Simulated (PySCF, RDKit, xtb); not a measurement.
**Which structure has the formula C2HBF−?**

Given the formula C2HBF− (charge -1) and nothing else, which arrangement of the atoms is the most stable in the gas at 298.15 K, and what are its properties?

The funnel: GFN2-xTB relaxations, single points with a density functional, relaxations at PBE-D3(BJ)/def2-SVPD, harmonic vibrations, and a last energy at a higher level. All values are calculated.

1 further run of the same task is left out (set aside as unsound or not needed).

**1. Drawing up candidates**

All bonding patterns within simple valence rules are listed by program: one Lewis structure each, at most two rings and one unusual centre or charged pair. O–O, O–halogen and N–halogen bonds and N–N–N chains are not drawn. That gives 7 candidates, of which 1 could not be built in three dimensions.

```csv
label,SMILES,spin
c021,[CH-]=C=BF,singlet
c219,[C+]#[B-][CH-]F,singlet
c488,[CH+]=[B-]=[C-]F,singlet
c538,B#C[CH-]F,singlet
c625,[C-]#CBF,singlet
c783,B=C=[C-]F,singlet
```

Candidates are built by distance geometry, with a force field where one applies, in up to four conformers (letters a to d). 10 starts with atoms placed at random are added, to find patterns that the rules miss.

**2. Cheap relaxation of all starts**

All 16 starts are relaxed the same way. One of them, c021a (enumerated, embedded by distance geometry and UFF), in full:

start.xyz

```xyz
5
c021a
C      0.238084     2.438165     0.534744
C     -0.607584     2.785543    -0.394615
B     -1.224117     1.398298    -1.274084
F     -1.222375    -0.296482    -1.277337
H      0.514105     1.408588     0.679553
```

Launch:

```console
$ xtb start.xyz --gfn 2 --opt --chrg -1
```

Standard output, cut to the lines that bear on the results:

```text
* xtb version 6.7.1
[...]
          :  # basis functions                  17          :
[...]
          :  # electrons                        20          :
[...]
          :  Hamiltonian                  GFN2-xTB          :
[...]
          :  net charge                         -1          :
          :  unpaired electrons                  0          :
[...]
   *** convergence criteria satisfied after 17 iterations ***
[...]
   *** GEOMETRY OPTIMIZATION CONVERGED AFTER 29 ITERATIONS ***
[...]
   *** convergence criteria satisfied after 3 iterations ***
[...]
         ::                     SUMMARY                     ::
         :::::::::::::::::::::::::::::::::::::::::::::::::::::
         :: total energy             -10.795177159784 Eh    ::
         :: gradient norm              0.000289438927 Eh/a0 ::
         :: HOMO-LUMO gap              1.336617820407 eV    ::
         ::.................................................::
         :: SCC energy               -10.919556656215 Eh    ::
         :: -> isotropic ES            0.179653307466 Eh    ::
         :: -> anisotropic ES          0.009015314127 Eh    ::
         :: -> anisotropic XC          0.001289432325 Eh    ::
         :: -> dispersion             -0.002359155765 Eh    ::
         :: repulsion energy           0.124379496431 Eh    ::
         :: add. restraining           0.000000000000 Eh    ::
         :: total charge              -1.000000000000 e     ::
         :::::::::::::::::::::::::::::::::::::::::::::::::::::
[...]
        10        2.0000           -0.0325725              -0.8863 (HOMO)
        11                          0.0165473               0.4503 (LUMO)
[...]
          | TOTAL ENERGY              -10.795177159784 Eh   |
          | GRADIENT NORM               0.000289438927 Eh/α |
          | HOMO-LUMO GAP               1.336617820407 eV   |
           -------------------------------------------------
[...]
```

**3. What the search left**

16 of the 16 relaxations converged; the search merged 5 into others by its test of bonds and energy. 11 distinct structures remain:

```csv
label,start,SMILES after,spin,energy (kcal/mol),note
c342,random and drawn,[C-]#CBF,singlet,0.0,
c396,random,F[B-]1=C=C1,singlet,34.9,
c021a,drawn,[CH-]=C=BF,singlet,40.3,
c545,random,[CH-]=C=BF,singlet,41.9,
c783a,drawn,B=C=[C-]F,singlet,50.5,
c653,random,[F][C]1[BH][C]1 ‡,singlet,52.7,
c538a,drawn,[B][C][CH].[F] ‡,singlet,82.5,fell apart
c488a,drawn,[CH+]=[B-]=[C-]F,singlet,92.4,
c219a,drawn and random,[C+]#[B-][CH-]F,singlet,102.6,
c888,random,F[C-]1[B+][CH-]1,singlet,102.9,
c301,random,[BH]1[C][C]1.[F] ‡,singlet,142.5,loosely bound
```

‡ marks the bonded skeleton alone, with all bonds drawn single: no Lewis structure was assigned that passes a check against the bond lengths.

**4. Single points on the low minima**

A choice of the minima (the low ones first, few conformers of a pattern, up to a cap) and the lowest that fell apart get a single point at r2SCAN-D4/def2-SVPD on the tight-binding geometry, and one at HF/STO-3G for comparison. Some singlets are also tried as triplets at the same geometry (label ending in t). The first, c342:

input.py

```python
from pyscf import gto, dft

mol = gto.M(
    atom='''
C       -0.574183      -2.464826       1.131695
C       -0.713948      -1.356844       0.562745
B       -0.923318      -0.056534      -0.079186
F       -0.009320       0.535800      -0.950665
H       -1.894951       0.660445       0.056391
''',
    verbose=3,
    basis='def2-svpd',
    spin=0,
    max_memory=3720,
    charge=-1,
)

myscf = dft.RKS(mol)
myscf.xc = 'r2scan'
myscf = myscf.density_fit(auxbasis='def2-universal-jkfit')
myscf.grids.level = 3
myscf.disp = 'd4'
myscf.conv_tol = 1e-09
myscf.max_cycle = 100
myscf.kernel()
if not myscf.converged:
    myscf = myscf.newton().run(myscf.mo_coeff, myscf.mo_occ)

e_tot = myscf.e_tot
print('E(%s) = %.9f' % ('R2SCAN', e_tot))
```

Launch:

```console
$ OMP_NUM_THREADS=2 python input.py
```

Standard output:

```text
converged SCF energy = -201.24874076111
E(R2SCAN) = -201.248740761
```

It took 14 s on 2 threads of Intel Xeon at 2.50GHz (Skylake/Cascade Lake), shared host; peak memory 0.4 GiB.

Relative energies in kcal/mol, each column from its lowest structure that stays in one piece:

| label | SMILES | spin | GFN2-xTB | HF/STO-3G | r2SCAN-D4/def2-SVPD |
| --- | --- | --- | --- | --- | --- |
| c342 | [C-]#CBF | singlet | 0.0 | 0.0 | 0.0 |
| c396 | F[B-]1=C=C1 | singlet | 34.9 | 25.4 | 22.0 |
| c021a | [CH-]=C=BF | singlet | 40.3 | 80.3 | 44.0 |
| c545 | [CH-]=C=BF | singlet | 41.9 | 83.6 | 46.2 |
| c021at | [CH-]=C=BF | triplet | – | – | 49.2 |
| c342t | [C-]#CBF | triplet | – | – | 69.1 |
| c396t | F[B-]1=C=C1 | triplet | – | – | 77.6 |
| c538a | [B][C][CH].[F] ‡ | singlet | 82.5 | 183.6 | 86.9 |

‡ marks the bonded skeleton alone, with all bonds drawn single: no Lewis structure was assigned that passes a check against the bond lengths.

**5. A second relaxation of flagged starts**

The search flagged some starts as rearranged, broken or without a Lewis structure after GFN2-xTB; these are relaxed at r2SCAN-D4/def2-SVPD instead (label ending in r). The first, c538ar:

start.xyz

```xyz
5
C2HBF
C     -0.683225     1.268604    -1.063964
C     -0.350011     1.764000     0.289925
B     -1.104883     0.808925    -2.422335
F      0.904834     2.190503     0.483696
H     -1.076042     1.726147     1.041646
```

input.py

```python
from pyscf import gto, dft
from pyscf.geomopt.geometric_solver import kernel as optimise

mol = gto.Mole()
mol.atom = 'start.xyz'
mol.max_memory = 3720
mol.charge = -1
mol.verbose = 3
mol.basis = 'def2-svpd'
mol.build()

mf = dft.RKS(mol)
mf.xc = 'r2scan'
mf = mf.density_fit(auxbasis='def2-universal-jkfit')
mf.conv_tol = 1e-09
mf.max_cycle = 100
mf.disp = 'd4'
mf.grids.level = 3
converged, mol_eq = optimise(mf, maxsteps=120, convergence_set='GAU')
print('converged:', converged)
print(mol_eq.tostring())

mf.reset(mol_eq)
mol = mol_eq
mf.kernel()
if not mf.converged:
    mf = mf.newton().run(mf.mo_coeff, mf.mo_occ)
etot = mf.e_tot
print('E(%s) = %.9f' % ('R2SCAN', etot))
```

Launch:

```console
$ OMP_NUM_THREADS=2 python input.py
```

Standard output:

```text
#|     Arguments passed to driver run_optimizer():      |#
convergence_set           GAU
maxiter                   120
----------------------------------------------------------
Custom engine selected.
Bonds will be generated from interatomic distances less than 1.20 times sum of covalent radii
15 internal coordinates being used (instead of 15 Cartesians)
Internal coordinate system (atoms numbered from 1):
Distance 1-2
Distance 1-3
Distance 2-4
Distance 2-5
Angle 1-2-5
Angle 4-2-5
LinearAngleX 2-1-3
LinearAngleY 2-1-3
Out-of-Plane 2-1-4-5
Translation-X 1-5
Translation-Y 1-5
Translation-Z 1-5
Rotation-A 1-5
Rotation-B 1-5
Rotation-C 1-5
> ===== Optimization Info: ====
> Job type: Energy minimization
> Maximum number of optimization cycles: 120
> Initial / maximum trust radius (Angstrom): 0.100 / 0.300
> Convergence Criteria:
> Will converge when all 5 criteria are reached:
>  |Delta-E| < 1.00e-06
>  RMS-Grad  < 3.00e-04
>  Max-Grad  < 4.50e-04
>  RMS-Disp  < 1.20e-03
>  Max-Disp  < 1.80e-03
> === End Optimization Info ===

Geometry optimization cycle 1
Cartesian coordinates (Angstrom)
 Atom        New coordinates             dX        dY        dZ
   C  -0.683225   1.268604  -1.063964    0.000000  0.000000  0.000000
   C  -0.350011   1.764000   0.289925    0.000000  0.000000  0.000000
   B  -1.104883   0.808925  -2.422335    0.000000  0.000000  0.000000
   F   0.904834   2.190503   0.483696    0.000000 -0.000000  0.000000
   H  -1.076042   1.726147   1.041646    0.000000  0.000000  0.000000

WARN: Mole.unit (angstrom) is changed to Bohr

converged SCF energy = -201.096154006429
--------------- DFRKS_Scanner gradients ---------------
         x                y                z
0 C    -0.0105721844    -0.0276230326    -0.0745823726
1 C     0.0233906987     0.0593431598     0.1787212709
2 B    -0.0105086090    -0.0120370850    -0.0364186991
3 F    -0.0140410240    -0.0120870563    -0.0264249381
4 H     0.0121403850    -0.0076052597    -0.0413249750
----------------------------------------------
cycle 1: E = -201.096154006  dE = -201.096  norm(grad) = 0.216757
Step    0 : Gradient = 9.694e-02/1.898e-01 (rms/max) Energy = -201.0961540064
Hessian Eigenvalues: 4.50000e-02 5.00000e-02 5.00000e-02 ... 3.46058e-01 4.04681e-01 5.73316e-01

Geometry optimization cycle 2
Cartesian coordinates (Angstrom)
 Atom        New coordinates             dX        dY        dZ
   C  -0.675238   1.271149  -1.048757    0.007987  0.002545  0.015207
   C  -0.302490   1.732738   0.176571    0.047521 -0.031262 -0.113354
   B  -1.161379   0.817826  -2.342095   -0.056496  0.008901  0.080240
   F   0.886593   2.222996   0.599534   -0.018241  0.032493  0.115838
   H  -1.061342   1.713572   0.944043    0.014700 -0.012575 -0.097603
converged SCF energy = -201.124675713798
--------------- DFRKS_Scanner gradients ---------------
         x                y                z
0 C    -0.0257131297    -0.0160116649    -0.0239789720
1 C     0.0473656844     0.0328635988     0.0642658901
2 B    -0.0044636981    -0.0042852438    -0.0137678260
3 F    -0.0160607325    -0.0054425937    -0.0027950475
4 H    -0.0004675734    -0.0067046362    -0.0235413304
----------------------------------------------
cycle 2: E = -201.124675714  dE = -0.0285217  norm(grad) = 0.100343
Step    1 : Displace = 1.008e-01/1.274e-01 (rms/max) Trust = 1.000e-01 (=) Grad = 4.487e-02/8.633e-02 (rms/max) E (change) = -201.1246757138 (-2.852e-02) Quality = 0.902
Hessian Eigenvalues: 4.51806e-02 4.99945e-02 5.00000e-02 ... 4.00089e-01 4.59642e-01 5.73286e-01

[... 8 lines left out ...]
converged SCF energy = -201.118099165303
[... 20 lines left out ...]
converged SCF energy = -201.133065259998
[... 20 lines left out ...]
converged SCF energy = -201.134131716511
[... 20 lines left out ...]
converged SCF energy = -201.134354563084
[... 20 lines left out ...]
converged SCF energy = -201.134356525119
[... 20 lines left out ...]
converged SCF energy = -201.134489613115
[... 20 lines left out ...]
converged SCF energy = -201.134506364965
[... 20 lines left out ...]
converged SCF energy = -201.134502970293
[... 20 lines left out ...]
converged SCF energy = -201.134524580386
[... 20 lines left out ...]
converged SCF energy = -201.134560316668
[... 12 lines left out ...]
Geometry optimization cycle 13
Cartesian coordinates (Angstrom)
 Atom        New coordinates             dX        dY        dZ
   C  -0.743121   1.247905  -1.147200   -0.010641 -0.004606 -0.015513
   C  -0.566891   1.611331   0.092411   -0.023969 -0.009915 -0.011608
   B  -1.169385   0.787212  -2.438956   -0.013812 -0.007824 -0.013394
   F   0.669005   2.102666   0.617071   -0.030849 -0.011459  0.003601
   H  -1.253682   1.628909   0.952476   -0.033582 -0.016627 -0.019147
converged SCF energy = -201.134565046871
--------------- DFRKS_Scanner gradients ---------------
         x                y                z
0 C    -0.0000236878     0.0001846939     0.0001892211
1 C     0.0003483897     0.0000571992     0.0000889058
2 B     0.0001981864     0.0000133101     0.0001524145
3 F     0.0000322875    -0.0000782713     0.0000491176
4 H     0.0001644334     0.0001021973     0.0001977394
----------------------------------------------
cycle 13: E = -201.134565047  dE = -4.7302e-06  norm(grad) = 0.000593194
Step   12 : Displace = 5.804e-03/7.840e-03 (rms/max) Trust = 5.294e-03 (=) Grad = 2.653e-04/3.641e-04 (rms/max) E (change) = -201.1345650469 (-4.730e-06) Quality = 0.082
Hessian Eigenvalues: 1.81453e-03 3.27667e-02 4.99980e-02 ... 3.93426e-01 6.09737e-01 8.28514e-01

Geometry optimization cycle 14
Cartesian coordinates (Angstrom)
 Atom        New coordinates             dX        dY        dZ
   C  -0.748944   1.244749  -1.156724   -0.005823 -0.003156 -0.009524
   C  -0.577985   1.607028   0.084194   -0.011094 -0.004303 -0.008217
   B  -1.178164   0.782629  -2.447032   -0.008779 -0.004583 -0.008076
   F   0.655001   2.098728   0.614634   -0.014004 -0.003938 -0.002437
   H  -1.268560   1.622041   0.941195   -0.014878 -0.006867 -0.011281
converged SCF energy = -201.134566673131
--------------- DFRKS_Scanner gradients ---------------
         x                y                z
0 C    -0.0000426662     0.0001155123    -0.0000150976
1 C     0.0003999929     0.0001969603     0.0003246329
2 B     0.0001737066     0.0000017857     0.0001635959
3 F    -0.0000034552    -0.0001051029     0.0000824046
4 H     0.0001685635     0.0000651829     0.0001507563
----------------------------------------------
cycle 14: E = -201.134566673  dE = -1.62626e-06  norm(grad) = 0.000670631
Step   13 : Displace = 2.724e-03/3.608e-03 (rms/max) Trust = 2.647e-03 (-) Grad = 2.999e-04/5.515e-04 (rms/max) E (change) = -201.1345666731 (-1.626e-06) Quality = 0.057
Hessian Eigenvalues: 1.12180e-03 2.02265e-02 4.99978e-02 ... 3.96747e-01 6.09359e-01 8.84132e-01

Geometry optimization cycle 15
Cartesian coordinates (Angstrom)
 Atom        New coordinates             dX        dY        dZ
   C  -0.752209   1.242392  -1.162249   -0.003265 -0.002357 -0.005525
   C  -0.583399   1.604720   0.078943   -0.005414 -0.002307 -0.005251
   B  -1.183364   0.780246  -2.451953   -0.005200 -0.002383 -0.004921
   F   0.648549   2.097580   0.611397   -0.006452 -0.001149 -0.003237
   H  -1.275418   1.619324   0.934737   -0.006858 -0.002717 -0.006458
converged SCF energy = -201.13456795739
--------------- DFRKS_Scanner gradients ---------------
         x                y                z
0 C    -0.0000357408     0.0001135690    -0.0000122620
1 C     0.0003415921     0.0001537119     0.0003246211
2 B     0.0001570180     0.0000040395     0.0001580275
3 F     0.0000717673    -0.0000588436     0.0001226357
4 H     0.0001530414     0.0000656432     0.0001226860
----------------------------------------------
cycle 15: E = -201.134567957  dE = -1.28426e-06  norm(grad) = 0.000613267
Step   14 : Displace = 1.226e-03/1.610e-03 (rms/max) Trust = 1.324e-03 (-) Grad = 2.743e-04/4.957e-04 (rms/max) E (change) = -201.1345679574 (-1.284e-06) Quality = 0.082
Hessian Eigenvalues: 6.03030e-04 1.46683e-02 5.00000e-02 ... 3.93240e-01 6.15828e-01 8.74434e-01

Geometry optimization cycle 16
Cartesian coordinates (Angstrom)
 Atom        New coordinates             dX        dY        dZ
   C  -0.754254   1.240568  -1.165440   -0.002045 -0.001824 -0.003191
   C  -0.586503   1.603203   0.075690   -0.003104 -0.001518 -0.003253
   B  -1.186329   0.779083  -2.455103   -0.002964 -0.001163 -0.003150
   F   0.645100   2.097135   0.608716   -0.003449 -0.000445 -0.002681
   H  -1.279090   1.618132   0.931029   -0.003672 -0.001192 -0.003708
converged SCF energy = -201.134568687352
--------------- DFRKS_Scanner gradients ---------------
         x                y                z
0 C     0.0000063344     0.0001506615     0.0000995485
1 C     0.0002565523     0.0000508968     0.0002075393
2 B     0.0001466865     0.0000124601     0.0001529752
3 F     0.0001474898    -0.0000112869     0.0001327198
4 H     0.0001280054     0.0000803341     0.0001252061
----------------------------------------------
cycle 16: E = -201.134568687  dE = -7.29962e-07  norm(grad) = 0.000516929
Step   15 : Displace = 6.099e-04/9.034e-04 (rms/max) Trust = 6.132e-04 (-) Grad = 2.312e-04/3.339e-04 (rms/max) E (change) = -201.1345686874 (-7.300e-07) Quality = 0.077
Hessian Eigenvalues: 6.03030e-04 1.46683e-02 5.00000e-02 ... 3.93240e-01 6.15828e-01 8.74434e-01
Converged! =D

converged: True
C          -0.75425411        1.24056797       -1.16543960
C          -0.58650315        1.60320290        0.07569024
B          -1.18632885        0.77908337       -2.45510288
F           0.64510020        2.09713480        0.60871573
H          -1.27908963        1.61813226        0.93102925
converged SCF energy = -201.13456868712
E(R2SCAN) = -201.134568687
```

Run time: 3.4 min. Hardware: 2 threads of Intel Xeon at 2.50GHz (Skylake/Cascade Lake), shared host; peak memory 0.86 GiB.

Energies at r2SCAN-D4/def2-SVPD after that relaxation, from the lowest structure of the screen (which was not relaxed at this level):

| label | SMILES | spin | energy (kcal/mol) |
| --- | --- | --- | --- |
| c538ar | [B][C][CH][F] ‡ | singlet | 71.6 |

‡ marks the bonded skeleton alone, with all bonds drawn single: no Lewis structure was assigned that passes a check against the bond lengths.

(Part 1 of 3 ends here.)
